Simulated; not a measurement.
# C6H5S (phs): levels of theory

Aim: for C6H5S (phs), compare levels of theory; the runs are relaxing the atoms, single point and phonons.

Method: DFT PBE0, Gaussian basis def2-TZVPD, and further levels as typed in the inputs.

## 1. The system as given

Bond lengths: S1–C2 1.779 Å, C2–C3 1.398 Å, C3–C4 1.397 Å, C4–C5 1.394 Å, C5–C6 1.394 Å, C2–C7 1.398 Å, C6–C7 1.397 Å, C3–H8 1.087 Å, C4–H9 1.087 Å, C5–H10 1.087 Å, C6–H11 1.087 Å, C7–H12 1.087 Å. Angles (14 of 18 angles, heavy atoms first): S1–C2–C3 119.8°, S1–C2–C7 120.7°, C3–C2–C7 119.5°, C2–C3–C4 120.3°, C3–C4–C5 120.0°, C4–C5–C6 120.0°, C5–C6–C7 120.1°, C2–C7–C6 120.2°, C2–C3–H8 120.5°, C4–C3–H8 119.3°, C3–C4–H9 119.9°, C5–C4–H9 120.1°, C4–C5–H10 120.0°, C6–C5–H10 120.0°.

Structure file:

```xyz
12

S     2.7715   -0.2773   -0.7086
C     1.0432   -0.1399   -0.3088
C     0.2076   -1.2512   -0.4495
C    -1.1518   -1.1527   -0.1445
C    -1.6814    0.0585    0.2980
C    -0.8536    1.1720    0.4334
C     0.5061    1.0742    0.1288
H     0.6072   -2.2012   -0.7965
H    -1.7964   -2.0210   -0.2544
H    -2.7398    0.1352    0.5339
H    -1.2672    2.1181    0.7732
H     1.1351    1.9546    0.2321
```

## 2. Relaxing the atoms: C6H5S (phs), charge -1

File input.yaml:

```yaml
crystal:
  periodic: [false, false, false]
  atoms:
    - { symbol: S, position_ang: [2.77153, -0.27735, -0.7086] }
    - { symbol: C, position_ang: [1.04318, -0.13995, -0.30883] }
    - { symbol: C, position_ang: [0.20755, -1.25125, -0.44946] }
    - { symbol: C, position_ang: [-1.15177, -1.15273, -0.14448] }
    - { symbol: C, position_ang: [-1.68137, 0.05845, 0.29798] }
    - { symbol: C, position_ang: [-0.85364, 1.17203, 0.43344] }
    - { symbol: C, position_ang: [0.50608, 1.07417, 0.12884] }
    - { symbol: H, position_ang: [0.6072, -2.20119, -0.79646] }
    - { symbol: H, position_ang: [-1.79638, -2.02102, -0.25436] }
    - { symbol: H, position_ang: [-2.7398, 0.1352, 0.53387] }
    - { symbol: H, position_ang: [-1.26723, 2.11813, 0.77325] }
    - { symbol: H, position_ang: [1.13507, 1.95455, 0.23212] }
total_charge: -1
basis:
  gaussian: { orbitals: def2-TZVPD }
hamiltonian:
  xc: pbe0
relax:
  f_tol: 0.004
  max_steps: 80
output:
  orbitals: {}
```

On the command line:

```console
> dft run input.yaml --threads 4 --pin off --max-ram 10240MiB --backend cpu --events-out ev --progress --plain --runs-dir out
```

Output, shortened:

```text
Warning: RAYON_NUM_THREADS=4 ignored (pool sized by the plan → 4); use --threads N
[...]
Functional definition: PBE0
[...]
1614 factors; their error is unknown
[...]
mean field -17131.26371364 eV, -629.5623294886 hartree, gradient 3.5e-5 eV, S^2 0.000000; 0 other end points of the search recorded, 0 dependent functions left out
[...]
reference -17131.26375939 eV, -629.5623311699 hartree; 29, 29 occupied and 284, 284 virtual orbitals, 1614 factors
relax step   1: F+E_penalty+E_count = -17131.26371364 eV  Δ(F+E_penalty+E_count) = +0.000e0 eV  max|allowed force component| = 2.156e0 eV/Å  Δτ_max = 0.0000 Å  (36 SCF iters, accepted)
[...]
relax step   4: F+E_penalty+E_count = -17131.34018405 eV  Δ(F+E_penalty+E_count) = -1.248e-2 eV  max|allowed force component| = 1.091e-2 eV/Å  Δτ_max = 0.0360 Å  (37 SCF iters, accepted)
[...]
relax step   5: F+E_penalty+E_count = -17131.34022546 eV  Δ(F+E_penalty+E_count) = -4.141e-5 eV  max|allowed force component| = 1.510e-3 eV/Å  Δτ_max = 0.0046 Å  (39 SCF iters, accepted)
1614 factors; their error is unknown
[...]
mean field -17131.34022546 eV, -629.5651412460 hartree, gradient 2.0e-5 eV, S^2 0.000000; 1 other end points of the search recorded, 0 dependent functions left out
[...]
reference -17131.34027141 eV, -629.5651429348 hartree; 29, 29 occupied and 284, 284 virtual orbitals, 1614 factors
Total energy: -17131.34027141 eV, -629.5651429348 hartree
Atom 0 at     2.761108    -0.264986    -0.703839 Å, force    -0.000026    -0.000277     0.000940 eV/Å
Atom 1 at     1.081328    -0.142721    -0.325213 Å, force    -0.000213     0.000447    -0.000644 eV/Å
Atom 2 at     0.197111    -1.239519    -0.444570 Å, force     0.000981     0.001083     0.000223 eV/Å
Atom 3 at    -1.149680    -1.139788    -0.141755 Å, force    -0.000955    -0.000157    -0.000237 eV/Å
Atom 4 at    -1.701047     0.060337     0.299914 Å, force     0.000629    -0.000309     0.000324 eV/Å
Atom 5 at    -0.853976     1.158266     0.427938 Å, force    -0.000845     0.000559    -0.000174 eV/Å
Atom 6 at     0.493131     1.061368     0.125636 Å, force     0.000887    -0.001510    -0.000477 eV/Å
Atom 7 at     0.609324    -2.183056    -0.787360 Å, force    -0.000644     0.000025    -0.000477 eV/Å
Atom 8 at    -1.784403    -2.016324    -0.252291 Å, force     0.000559    -0.000085     0.000117 eV/Å
Atom 9 at    -2.757258     0.137531     0.536805 Å, force    -0.000333    -0.000162     0.000581 eV/Å
Atom 10 at    -1.253365     2.110251     0.770880 Å, force     0.000377     0.000143    -0.000349 eV/Å
Atom 11 at     1.138146     1.927681     0.231164 Å, force    -0.000418     0.000244     0.000172 eV/Å
Dipole moment:    -1.254888     0.091453     0.282446 e Å
```

Run time: 31 s. Hardware: 4 threads of Intel Xeon 6975P-C (Granite Rapids), shared host; peak memory 1.3 GiB.

Relaxation path:

```
step  E - E(step 1) (eV)  largest force component (eV/Å)
   1              0.0000                          2.1563
   2             -0.0522                          1.3036
   3             -0.0640                          0.4609
   4             -0.0765                          0.0109
   5             -0.0765                          0.0015
```

Step 1 is the start.

Before: Bond lengths: S1–C2 1.779 Å, C2–C3 1.398 Å, C3–C4 1.397 Å, C4–C5 1.394 Å, C5–C6 1.394 Å, C2–C7 1.398 Å, C6–C7 1.397 Å, C3–H8 1.087 Å, C4–H9 1.087 Å, C5–H10 1.087 Å, C6–H11 1.087 Å, C7–H12 1.087 Å. Angles (14 of 18 angles, heavy atoms first): S1–C2–C3 119.8°, S1–C2–C7 120.7°, C3–C2–C7 119.5°, C2–C3–C4 120.3°, C3–C4–C5 120.0°, C4–C5–C6 120.0°, C5–C6–C7 120.1°, C2–C7–C6 120.2°, C2–C3–H8 120.5°, C4–C3–H8 119.3°, C3–C4–H9 119.9°, C5–C4–H9 120.1°, C4–C5–H10 120.0°, C6–C5–H10 120.0°.

After: Bond lengths: S1–C2 1.726 Å, C2–C3 1.414 Å, C3–C4 1.384 Å, C4–C5 1.393 Å, C5–C6 1.393 Å, C2–C7 1.414 Å, C6–C7 1.384 Å, C3–H8 1.085 Å, C4–H9 1.088 Å, C5–H10 1.085 Å, C6–H11 1.088 Å, C7–H12 1.085 Å. Angles (14 of 18 angles, heavy atoms first): S1–C2–C3 122.3°, S1–C2–C7 122.3°, C3–C2–C7 115.3°, C2–C3–C4 122.3°, C3–C4–C5 121.1°, C4–C5–C6 117.9°, C5–C6–C7 121.1°, C2–C7–C6 122.3°, C2–C3–H8 117.6°, C4–C3–H8 120.1°, C3–C4–H9 119.2°, C5–C4–H9 119.7°, C4–C5–H10 121.1°, C6–C5–H10 121.1°.

## 3. Single point: LDA, Gaussian basis def2-TZVPD

It takes the final geometry of step 2.

File input.yaml:

```yaml
crystal:
  periodic: [false, false, false]
  atoms:
    - { symbol: S, position_ang: [2.76110756, -0.26498551, -0.70383926] }
    - { symbol: C, position_ang: [1.08132823, -0.14272139, -0.32521293] }
    - { symbol: C, position_ang: [0.19711123, -1.2395194, -0.44456975] }
    - { symbol: C, position_ang: [-1.1496804, -1.13978829, -0.14175467] }
    - { symbol: C, position_ang: [-1.70104656, 0.06033706, 0.29991442] }
    - { symbol: C, position_ang: [-0.85397621, 1.15826584, 0.42793828] }
    - { symbol: C, position_ang: [0.4931312, 1.0613676, 0.1256359] }
    - { symbol: H, position_ang: [0.60932409, -2.18305583, -0.7873599] }
    - { symbol: H, position_ang: [-1.78440274, -2.016324, -0.2522912] }
    - { symbol: H, position_ang: [-2.7572578, 0.13753107, 0.53680509] }
    - { symbol: H, position_ang: [-1.25336485, 2.11025145, 0.77087971] }
    - { symbol: H, position_ang: [1.13814625, 1.92768139, 0.23116432] }
total_charge: -1
basis:
  gaussian: { orbitals: def2-TZVPD }
hamiltonian:
  xc: lda
```

On the command line:

```console
> dft run input.yaml --threads 4 --pin off --max-ram 10240MiB --backend cpu --events-out ev --progress --plain --runs-dir out
```

Output:

```text
Warning: RAYON_NUM_THREADS=4 ignored (pool sized by the plan → 4); use --threads N
Engine: dft, x86_64-unknown-linux-gnu
Functional definition: SPW92
  exchange = slater_x
  correlation = pw_c
1592 factors; their error is unknown
mean field evaluation 1: about -17037.1055 eV, gradient 6.4e1 eV
mean field evaluation 2: about -17006.9608 eV, gradient 1.2e2 eV
mean field evaluation 4: about -17047.0502 eV, gradient 1.4e1 eV
mean field evaluation 8: about -17047.6525 eV, gradient 2.1e-1 eV
mean field evaluation 16: about -17047.5964 eV, gradient 7.7e-4 eV
mean field -17047.59636077 eV, -626.4876109823 hartree, gradient 5.2e-5 eV, S^2 0.000000; 0 other end points of the search recorded, 0 dependent functions left out
reference -17047.59641864 eV, -626.4876131091 hartree; 29, 29 occupied and 284, 284 virtual orbitals, 1592 factors
Total energy: -17047.59641864 eV, -626.4876131091 hartree
```

Wall time 1.7 s (4 threads of Intel Xeon 6975P-C (Granite Rapids), shared host); peak memory 0.52 GiB.

## 4. Single point: PBE, Gaussian basis def2-TZVPD

It takes the final geometry of step 2.

Edit input.yaml of step 3 so:

```diff
@@ -19,2 +19,2 @@
 hamiltonian:
-  xc: lda
+  xc: pbe
```

On the command line:

```console
> dft run input.yaml --threads 4 --pin off --max-ram 10240MiB --backend cpu --events-out ev --progress --plain --runs-dir out
```

Output:

```text
Warning: RAYON_NUM_THREADS=4 ignored (pool sized by the plan → 4); use --threads N
[... 1 set-up line as earlier in the session ...]
Functional definition: PBE
  parameter kappa = 0.804
  parameter beta = 0.06672455060314922
  exchange = pbe_x(kappa = kappa, mu = beta*pi^2/3)
  correlation = pbe_c(beta = beta)
1592 factors; their error is unknown
mean field evaluation 1: about -17120.4887 eV, gradient 6.1e1 eV
mean field evaluation 2: about -17094.5426 eV, gradient 1.1e2 eV
mean field evaluation 4: about -17129.5468 eV, gradient 1.2e1 eV
mean field evaluation 8: about -17130.0038 eV, gradient 1.7e-1 eV
mean field evaluation 16: about -17129.9461 eV, gradient 1.0e-3 eV
mean field -17129.94608884 eV, -629.5139076703 hartree, gradient 2.0e-5 eV, S^2 0.000000; 0 other end points of the search recorded, 0 dependent functions left out
reference -17129.94614885 eV, -629.5139098758 hartree; 29, 29 occupied and 284, 284 virtual orbitals, 1592 factors
Total energy: -17129.94614885 eV, -629.5139098758 hartree
```

It took 2.6 s on 4 threads of Intel Xeon 6975P-C (Granite Rapids), shared host; peak memory 0.52 GiB.

## 5. Single point: r2SCAN, Gaussian basis def2-TZVPD

It takes the final geometry of step 2.

Edit input.yaml of step 4 so:

```diff
@@ -19,2 +19,4 @@
 hamiltonian:
-  xc: pbe
+  xc: r2scan
+output:
+  orbitals: {}
```

On the command line:

```console
> dft run input.yaml --threads 4 --pin off --max-ram 10240MiB --backend cpu --events-out ev --progress --plain --runs-dir out
```

Output:

```text
Warning: RAYON_NUM_THREADS=4 ignored (pool sized by the plan → 4); use --threads N
[... 1 set-up line as earlier in the session ...]
Functional definition: r2SCAN
  parameter k0 = 0.174
  parameter k1 = 0.065
  parameter a1 = 4.9479
  exchange = r2scan_x(k0 = k0, k1 = k1, a1 = a1)
  correlation = r2scan_c
1592 factors; their error is unknown
mean field evaluation 1: about -17131.1833 eV, gradient 5.3e1 eV
mean field evaluation 2: about -17120.9355 eV, gradient 8.1e1 eV
mean field evaluation 4: about -17138.2213 eV, gradient 7.4e0 eV
mean field evaluation 8: about -17138.3975 eV, gradient 1.8e-1 eV
mean field evaluation 16: about -17138.3458 eV, gradient 2.6e-3 eV
mean field -17138.34578325 eV, -629.8225907464 hartree, gradient 5.2e-5 eV, S^2 0.000000; 0 other end points of the search recorded, 0 dependent functions left out
reference -17138.34580438 eV, -629.8225915229 hartree; 29, 29 occupied and 284, 284 virtual orbitals, 1592 factors
Total energy: -17138.34580438 eV, -629.8225915229 hartree
```

Wall time 4.3 s (4 threads of Intel Xeon 6975P-C (Granite Rapids), shared host); peak memory 0.56 GiB.

## 6. Single point: custom functional, Gaussian basis def2-TZVPD

It takes the final geometry of step 2.

Edit input.yaml of step 5 so:

```diff
@@ -19,4 +19,2 @@
 hamiltonian:
-  xc: r2scan
-output:
-  orbitals: {}
+  xc: { name: B3LYP }
```

On the command line:

```console
> dft run input.yaml --threads 4 --pin off --max-ram 10240MiB --backend cpu --events-out ev --progress --plain --runs-dir out
```

Output:

```text
Warning: RAYON_NUM_THREADS=4 ignored (pool sized by the plan → 4); use --threads N
[... 1 set-up line as earlier in the session ...]
Functional definition: B3LYP
  parameter a0 = 0.2
  parameter ax = 0.72
  parameter ac = 0.81
  exchange = (1 - a0 - ax)*slater_x + ax*b88_x + a0*exact_x
  correlation = (1 - ac)*vwn_rpa_c + ac*lyp_c
1595 factors; their error is unknown
mean field evaluation 1: about -17137.3538 eV, gradient 4.9e1 eV
mean field evaluation 2: about -17132.2645 eV, gradient 6.5e1 eV
mean field evaluation 4: about -17143.3287 eV, gradient 5.0e0 eV
mean field evaluation 8: about -17143.3938 eV, gradient 9.2e-2 eV
mean field evaluation 16: about -17143.3924 eV, gradient 4.4e-4 eV
mean field -17143.39238261 eV, -630.0080498521 hartree, gradient 6.6e-5 eV, S^2 0.000000; 0 other end points of the search recorded, 0 dependent functions left out
reference -17143.39268611 eV, -630.0080610058 hartree; 29, 29 occupied and 284, 284 virtual orbitals, 1595 factors
Total energy: -17143.39268611 eV, -630.0080610058 hartree
```

Run time: 3.3 s. Hardware: 4 threads of Intel Xeon 6975P-C (Granite Rapids), shared host; peak memory 0.8 GiB.

## 7. Single point

It takes the final geometry of step 2.

Edit input.yaml of step 6 so:

```diff
@@ -19,2 +19,2 @@
 hamiltonian:
-  xc: { name: B3LYP }
+  xc: { name: wB97X-V }
```

On the command line:

```console
> dft run input.yaml --threads 4 --pin off --max-ram 10240MiB --backend cpu --events-out ev --progress --plain --runs-dir out
```

Output, shortened:

```text
Warning: RAYON_NUM_THREADS=4 ignored (pool sized by the plan → 4); use --threads N
[...]
Functional definition: wB97X-V
[...]
      + integral(e_c_pw_opposite_spin*poly(b97_u_opposite, cos0, cos1)) + vv10(b, c)
1595 factors; their error is unknown
506 factors; integrals over basis functions are off by at most 3.5e-5 eV
[...]
mean field -17139.16244645 eV, -629.8526025655 hartree, gradient 8.8e-5 eV, S^2 0.000000; 0 other end points of the search recorded, 0 dependent functions left out
reference -17139.16244342 eV, -629.8526024540 hartree; 29, 29 occupied and 284, 284 virtual orbitals, 1595 factors
Total energy: -17139.16244342 eV, -629.8526024540 hartree
```

Run time: 8.4 s. Hardware: 4 threads of Intel Xeon 6975P-C (Granite Rapids), shared host; peak memory 1.1 GiB.

## 8. Single point

It takes the final geometry of step 2.

Edit input.yaml of step 7 so:

```diff
@@ -19,2 +19,4 @@
 hamiltonian:
-  xc: { name: wB97X-V }
+  xc: { name: wB97M-V }
+output:
+  orbitals: {}
```

On the command line:

```console
> dft run input.yaml --threads 4 --pin off --max-ram 10240MiB --backend cpu --events-out ev --progress --plain --runs-dir out
```

Output, shortened:

```text
Warning: RAYON_NUM_THREADS=4 ignored (pool sized by the plan → 4); use --threads N
[...]
Functional definition: wB97M-V
[...]
  gx(w, u) = 1 - cx + cx01*u + cx10*w
  gss(w, u) = css00 + css04*u^4 + css10*w + css20*w^2 + css43*w^4*u^3
  gos(w, u) = cos00 + cos10*w + (cos20 + cos21*u)*w^2 + (cos60 + cos61*u)*w^6
[...]
      + integral(e_c_pw_mod_opposite_spin*gos(b97_w_opposite, b97_u_opposite)) + vv10(b, c)
1595 factors; their error is unknown
506 factors; integrals over basis functions are off by at most 3.5e-5 eV
[...]
mean field -17139.59811920 eV, -629.8686132439 hartree, gradient 4.8e-5 eV, S^2 0.000000; 0 other end points of the search recorded, 0 dependent functions left out
reference -17139.59819496 eV, -629.8686160280 hartree; 29, 29 occupied and 284, 284 virtual orbitals, 1595 factors
Total energy: -17139.59819496 eV, -629.8686160280 hartree
```

It took 9.8 s on 4 threads of Intel Xeon 6975P-C (Granite Rapids), shared host; peak memory 1.3 GiB.

## 9. Single point: Hartree-Fock, Gaussian basis def2-TZVPD

It takes the final geometry of step 2.

Edit input.yaml of step 8 so:

```diff
@@ -19,4 +19,2 @@
 hamiltonian:
-  xc: { name: wB97M-V }
-output:
-  orbitals: {}
+  xc: hf
```

On the command line:

```console
> dft run input.yaml --threads 4 --pin off --max-ram 10240MiB --backend cpu --events-out ev --progress --plain --runs-dir out
```

Output:

```text
Warning: RAYON_NUM_THREADS=4 ignored (pool sized by the plan → 4); use --threads N
[... 1 set-up line as earlier in the session ...]
Functional definition: HF
  exchange = exact_x
  correlation = 0
2134 factors; their error is unknown
mean field evaluation 1: about -17078.8485 eV, gradient 3.0e1 eV
mean field evaluation 2: about -17081.8157 eV, gradient 1.0e1 eV
mean field evaluation 4: about -17082.1565 eV, gradient 1.3e0 eV
mean field evaluation 8: about -17082.1628 eV, gradient 5.4e-2 eV
mean field -17082.40366757 eV, -627.7667559141 hartree, gradient 6.5e-5 eV, S^2 0.000000; 0 other end points of the search recorded, 0 dependent functions left out
reference -17082.40366757 eV, -627.7667559141 hartree; 29, 29 occupied and 284, 284 virtual orbitals, 2134 factors
Total energy: -17082.40366757 eV, -627.7667559141 hartree
```

Run time: 2.1 s. Hardware: 4 threads of Intel Xeon 6975P-C (Granite Rapids), shared host; peak memory 0.82 GiB.

## 10. Single point: PBE0, Gaussian basis def2-SVP

It takes the final geometry of step 2.

Edit input.yaml of step 9 so:

```diff
@@ -17,4 +17,4 @@
 basis:
-  gaussian: { orbitals: def2-TZVPD }
+  gaussian: { orbitals: def2-SVP }
 hamiltonian:
-  xc: hf
+  xc: pbe0
```

On the command line:

```console
> dft run input.yaml --threads 4 --pin off --max-ram 10240MiB --backend cpu --events-out ev --progress --plain --runs-dir out
```

Output:

```text
Warning: RAYON_NUM_THREADS=4 ignored (pool sized by the plan → 4); use --threads N
[... 2 set-up lines as earlier in the session ...]
  parameter a = 0.25
[... 2 set-up lines as earlier in the session ...]
  exchange = (1 - a)*pbe_x(kappa = kappa, mu = beta*pi^2/3) + a*exact_x
[... 1 set-up line as earlier in the session ...]
1446 factors; their error is unknown
mean field evaluation 1: about -17118.0887 eV, gradient 3.0e1 eV
mean field evaluation 2: about -17118.4909 eV, gradient 2.9e1 eV
mean field evaluation 4: about -17120.5690 eV, gradient 2.1e0 eV
mean field evaluation 8: about -17120.5819 eV, gradient 7.5e-2 eV
mean field evaluation 16: about -17120.6093 eV, gradient 3.2e-5 eV
mean field -17120.60931762 eV, -629.1707876569 hartree, gradient 3.2e-5 eV, S^2 0.000000; 0 other end points of the search recorded, 0 dependent functions left out
reference -17120.60933913 eV, -629.1707884471 hartree; 29, 29 occupied and 98, 98 virtual orbitals, 1446 factors
Total energy: -17120.60933913 eV, -629.1707884471 hartree
```

It took 0.82 s on 4 threads of Intel Xeon 6975P-C (Granite Rapids), shared host; peak memory 0.27 GiB.

## 11. Single point: PBE0, Gaussian basis def2-SVPD

It takes the final geometry of step 2.

Edit input.yaml of step 10 so:

```diff
@@ -17,4 +17,6 @@
 basis:
-  gaussian: { orbitals: def2-SVP }
+  gaussian: { orbitals: def2-SVPD }
 hamiltonian:
   xc: pbe0
+output:
+  orbitals: {}
```

On the command line:

```console
> dft run input.yaml --threads 4 --pin off --max-ram 10240MiB --backend cpu --events-out ev --progress --plain --runs-dir out
```

Output, shortened:

```text
Warning: RAYON_NUM_THREADS=4 ignored (pool sized by the plan → 4); use --threads N
[... 7 set-up lines as earlier in the session ...]
1609 factors; their error is unknown
mean field evaluation 1: about -17118.7391 eV, gradient 3.0e1 eV
mean field evaluation 2: about -17119.1053 eV, gradient 2.9e1 eV
mean field evaluation 4: about -17121.3380 eV, gradient 2.1e0 eV
mean field evaluation 8: about -17121.3514 eV, gradient 3.3e-2 eV
mean field evaluation 16: about -17121.3827 eV, gradient 5.9e-5 eV
mean field -17121.38274388 eV, -629.1992105475 hartree, gradient 5.9e-5 eV, S^2 0.000000; 0 other end points of the search recorded, 0 dependent functions left out
reference -17121.38278318 eV, -629.1992119919 hartree; 29, 29 occupied and 158, 158 virtual orbitals, 1609 factors
Total energy: -17121.38278318 eV, -629.1992119919 hartree
```

It took 1.6 s on 4 threads of Intel Xeon 6975P-C (Granite Rapids), shared host; peak memory 0.51 GiB.

## 12. Single point: PBE0, Gaussian basis def2-TZVP

It takes the final geometry of step 2.

Edit input.yaml of step 11 so:

```diff
@@ -17,6 +17,4 @@
 basis:
-  gaussian: { orbitals: def2-SVPD }
+  gaussian: { orbitals: def2-TZVP }
 hamiltonian:
   xc: pbe0
-output:
-  orbitals: {}
```

On the command line:

```console
> dft run input.yaml --threads 4 --pin off --max-ram 10240MiB --backend cpu --events-out ev --progress --plain --runs-dir out
```

Output, shortened:

```text
Warning: RAYON_NUM_THREADS=4 ignored (pool sized by the plan → 4); use --threads N
[... 7 set-up lines as earlier in the session ...]
1571 factors; their error is unknown
mean field evaluation 1: about -17126.6048 eV, gradient 4.3e1 eV
mean field evaluation 2: about -17124.8957 eV, gradient 5.0e1 eV
mean field evaluation 4: about -17131.1561 eV, gradient 3.3e0 eV
mean field evaluation 8: about -17131.1820 eV, gradient 7.3e-2 eV
mean field evaluation 16: about -17131.1984 eV, gradient 2.0e-4 eV
mean field -17131.19841646 eV, -629.5599298615 hartree, gradient 6.2e-5 eV, S^2 0.000000; 0 other end points of the search recorded, 0 dependent functions left out
reference -17131.19844942 eV, -629.5599310728 hartree; 29, 29 occupied and 224, 224 virtual orbitals, 1571 factors
Total energy: -17131.19844942 eV, -629.5599310728 hartree
```

It took 1.9 s on 4 threads of Intel Xeon 6975P-C (Granite Rapids), shared host; peak memory 0.57 GiB.

(Part 1 of 2 ends here.)
